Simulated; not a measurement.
**Mn (hcp type): a single-point run**

Wanted: a converged single-point run for Mn (hcp type), and a check of what comes out. The structure is shown as the input types it.

Program: an electronic-structure code. Level of theory: DFT, PBE, all-electron PAW with datasets made for the crystal, scalar-relativistic. These are calculated values, not measurements.

1 further run of the same task is left out (it didn't finish).

**1. Starting point**

The structure is hexagonal, space group P6_3/mmc (No. 194). Conventional cell: a = 2.380 Å, b = 2.380 Å, c = 3.846 Å, α = 90.00°, β = 90.00°, γ = 120.00°. Mn (site symmetry -6m2) has 12 Mn at 2.36 to 2.38 Å as nearest neighbours.

Coordinates:

```cif
data_structure
_symmetry_space_group_name_H-M 'P 1'
_symmetry_Int_Tables_number 1
_cell_length_a 2.3800
_cell_length_b 2.3800
_cell_length_c 3.8459
_cell_angle_alpha 90.000
_cell_angle_beta 90.000
_cell_angle_gamma 120.000
_cell_volume 18.87
loop_
_atom_site_label
_atom_site_type_symbol
_atom_site_fract_x
_atom_site_fract_y
_atom_site_fract_z
_atom_site_occupancy
Mn1 Mn 0.33333 0.66667 0.25000 1
Mn2 Mn 0.66667 0.33333 0.75000 1
```

**2. Input and run**

input.yaml reads:

```yaml
crystal:
  lattice:
    - [2.3800308907, 0.0, 0.0]
    - [-1.1900154454, 2.0611672131, 0.0]
    - [0.0, 0.0, 3.8459281882]
  atoms:
    - { symbol: Mn, position: [0.3333333333, 0.6666666667, 0.25], spin: 3.0 }
    - { symbol: Mn, position: [0.6666666667, 0.3333333333, 0.75], spin: 3.0 }
magnetization:
  spin_polarized: true
kpoints:
  mp_grid: { grid: [17, 17, 9] }
scf:
  occupations: { method: fermi_dirac, width: 1.0 }
  max_iter: 80
hamiltonian:
  xc: pbe
  pseudopotentials: { kind: all_electron, datasets: crystal }
output:
  forces: true
  stress: true
  eigenvalues: true
```

Launch:

```console
> dft run input.yaml --threads 1 --pin off --max-ram 3072MiB --backend cpu --events-out ev --progress --plain --runs-dir out
```

What it wrote (excerpt; [...] marks lines left out):

```text
[...]
band count auto-derived: 27 (N_el = 30.0; filled up to band 15; 22 by the electrons, moments and atoms)
[...]
Pseudopotentials: kind: all_electron
Pseudopotential: Mn, paw, valence charge 15, recommended cutoff 360 eV (normal), Koelling and Harmon's equation, gaussian nucleus
Functional definition: PBE
[...]
a search for the magnetic state begins, with frozen cores and fixed partial waves. It gives no result and prints no iterations
the search for the magnetic state of this step took 11 SCF iterations with frozen cores. It stayed in its first state, in which the spheres begin
Crystal: 2 atoms, lattice volume = 18.867 Å³
Basis set: ecut = 360 eV, 299 PW (Γ), exchange–correlation on 30×30×48 points (8 copies of the dense FFT grid, shifted against one another)
Bands: 27, of which v1, the nominal top of the filled ones, is band 15 counted from 1 (14 counted from 0)
Symmetry: 24 space group operations
Space group: P63/mmc (ITA 194), of the structure as read, at distance tolerance 2.7e-5 Å
Magnetic group: BNS 194.263 (UNI 1493), of the structure as read, at distance tolerance 2.7e-5 Å
k-points: 165 of 2601
[...]
Starting moments: Σ|m| = 6 μB on 2 of 2 sites; this step starts from the density that it was given
[...]
SCF iter   1: F=—  HF=-63060.031661 eV  |F-HF|=—  |Δ(HF+E_count)|=         —  Δρ=9.22e-3 (↑9.22e-3 ↓9.22e-3)  dr2=1.95e-2  dr2_m=1.12e-13  M=-0.000 μB ∫|m|=0.000 μB  β_m=0.30  ethr=5.04e-5  ⟨swp⟩=3.4  Hψ=54260  notcnv=0
[...]
WARN: the starting moments were not kept: the SCF closed with an absolute magnetisation of 2.5e-9 μB, where they sum to 6 μB in size (2 sites). That is at most 0.1 of that sum. Measured as dr2_m measures the in/out step, that magnetisation stands 1.0e-18 eV from none, at or under the [...]
SCF converged after 7 iterations
Magnetization: -0.0000 μB (15.0000 up, 15.0000 down)
Absolute magnetization: 0.0000 μB (∫|ρ↑−ρ↓|)
Spin contamination: -0.0915 ħ² per cell (⟨S²⟩ above its minimum at these occupations)
Per-site moments (μB) at R_I (Å): [(-7.334452468409296e-10, 0.9749298751761047), (-7.334454477323359e-10, 0.9749298751761047)]
Free energy (F): -63060.003627 eV
[...]
E sigma→0 (E₀):  -63056.054379 eV
Entropy (-TS):   -7.898497 eV (-3949.248 meV/atom)
Past the cutoff: the bands carry plane waves up to 1.75 times it, of which those up to 1.5 times it add -0.000439 eV an atom, each by itself; the spheres take 0.000214 eV an atom off the energy for waves past 1.75 times it
By the cutoff:   a pressure is off by up to 0.008 GPa (1.2 times the spheres' own share and the shells' term, over an atom's volume, and 0.004 GPa: a bound that held against runs at twice the plane waves)
Past the cutoffs: a stress includes 0.0006 GPa for waves and charges beyond them, in addition to the slope of what the spheres take
In the spheres:  the bands' charges fall short by 1.2e-7 e at most (sound up to 1e-3)
Fermi energy:    24.361100 eV
[...]
  The terms above E_closure are by the made datasets' own strengths, without shells solved beside the bands.
--- Forces (eV/Å), atoms counted from 1 ---
  atom   1  Mn     0.00000000     0.00000000     0.00000000
  atom   2  Mn    -0.00000000    -0.00000000    -0.00000000
[...]
--- Stress (GPa, compression-positive) ---
       87.598225       0.000000      -0.000000
        0.000000      87.598225      -0.000000
       -0.000000      -0.000000      89.692612
  P = ⅓ Tr σ = 88.2964 GPa (882.964 kbar)
--- Band table (eV; the first three rows and the last of 330) ---
[... band rows left out ...]
[...]
```

Run time: 48 s. Hardware: 1 thread of Arm Neoverse V2, shared host; peak memory 1 GiB.

**3. Can this be trusted?**

This run ends as converged, with warnings (crystal datasets made, seeded moment not kept). It gives a pressure of 88 GPa, which is large; a structure far from rest gives such values too, whatever the setting.

In the input, scf.occupations.width is 1.0. Occupations are smeared over electronvolts, wider than many features of the bands. A Fermi-Dirac width of 1 eV is an electron temperature of 11600 K.

The test: set scf.occupations.width to 0.1.

**4. Second run, to compare**

Other changes include scf.max_iter.

Edit input.yaml of step 2 so:

```diff
@@ -13,4 +13,3 @@
 scf:
-  occupations: { method: fermi_dirac, width: 1.0 }
-  max_iter: 80
+  occupations: { method: fermi_dirac, width: 0.1 }
 hamiltonian:
```

Launch:

```console
> dft run input.yaml --threads 1 --pin off --max-ram 3072MiB --backend cpu --events-out ev --progress --plain --runs-dir out
```

From the output:

```text
[...]
Basis set: ecut = 360 eV, 299 PW (Γ), exchange–correlation on 30×30×48 points (8 copies of the dense FFT grid, shifted against one another)
[...]
Magnetic group: BNS 194.263 (UNI 1493), of the structure as read, at distance tolerance 2.7e-5 Å
k-points: 165 of 2601
[...]
SCF iter   1: F=—  HF=-63055.933911 eV  |F-HF|=—  |Δ(HF+E_count)|=         —  Δρ=1.19e-2 (↑1.19e-2 ↓1.19e-2)  dr2=3.27e-2  dr2_m=2.86e-13  M=0.000 μB ∫|m|=0.000 μB  β_m=0.30  ethr=9.16e-5  ⟨swp⟩=3.4  Hψ=42046  notcnv=0
preconditioner: auto → none  [metal: Δε(μ)=0.012 eV  Ē_g=8.557 eV  σ=0.100 eV  W_gap=0.03  n_scr=2 (ndim 8)  ℏωp=32.0 eV  f_vac=0.000  D(μ)=2.35/eV (n_scr^D=34)]
SCF iter   2: F=—  HF=-63055.898498 eV  |F-HF|=—  |Δ(HF+E_count)|=   3.54e-2  Δρ=1.03e-2 (↑1.03e-2 ↓1.03e-2)  dr2=3.15e-2  dr2_m=1.81e-13  M=0.000 μB ∫|m|=0.000 μB  β_m=0.53  ethr=9.16e-5  ⟨swp⟩=3.0  Hψ=14006  notcnv=0
[...]
SCF iter   6: F=—  HF=-63055.881944 eV  |F-HF|=—  |Δ(HF+E_count)|=   5.95e-5  Δρ=2.12e-5 (↑2.12e-5 ↓2.12e-5)  dr2=2.18e-7  dr2_m=2.35e-15  M=0.000 μB ∫|m|=0.000 μB  β_m=0.86  ethr=1.49e-7  ⟨swp⟩=2.0  Hψ=12552  notcnv=0
SCF iter   7: F=-63055.881944 eV  HF=-63055.881944 eV  |F-HF|=6.26e-10  |Δ(HF+E_count)|=   1.39e-8  Δρ=2.29e-6 (↑2.29e-6 ↓2.29e-6)  dr2=2.64e-9  dr2_m=7.68e-16  M=0.000 μB ∫|m|=0.000 μB  ethr=7.28e-10  ⟨swp⟩=3.0  Hψ=14958  notcnv=0
[...]
SCF converged after 7 iterations
Magnetization: 0.0000 μB (15.0000 up, 15.0000 down)
[...]
Free energy (F): -63055.881946 eV
[...]
E sigma→0 (E₀):  -63055.842818 eV
[...]
Fermi energy:    23.881180 eV
[...]
  P = ⅓ Tr σ = 47.2155 GPa (472.155 kbar)
[...]
```

Wall time 37 s (1 thread of Arm Neoverse V2, shared host); peak memory 0.92 GiB.

| run | ending | energy change | pressure (GPa) | gap (eV) | force (eV/Å) | cycles | time |
| --- | --- | --- | --- | --- | --- | --- | --- |
| first try | converged | -105.8 meV/atom (σ→0) | 88.3 | 0.00 | 0.00 | 7 | 48 s |
| second try | converged | 0 | 47.2 | 0.00 | 0.00 | 7 | 37 s |

**5. Outcome**

| quantity | value |
| --- | --- |
| first try | converged, 7 SCF cycles |
| fault in the input | smearing far too wide |
| second try | converged, 7 SCF cycles |
| total energy | -63055.8819 eV |
| pressure | 47.22 GPa |
| gap on the mesh | none (metal on this mesh) |
| largest force | 0.000 eV/Å |

**Reading.** Both runs converge, but the first lies -105.8 meV/atom from the second (σ→0 energies, a poor extrapolation at such a width); on mending, the pressure goes from 88.3 to 47.2 GPa. The second, on usual settings, is the one to trust of the two, though its own convergence isn't tested here. The structure is not at rest: the sound run finds 47 GPa, so these are no properties of the relaxed crystal. 
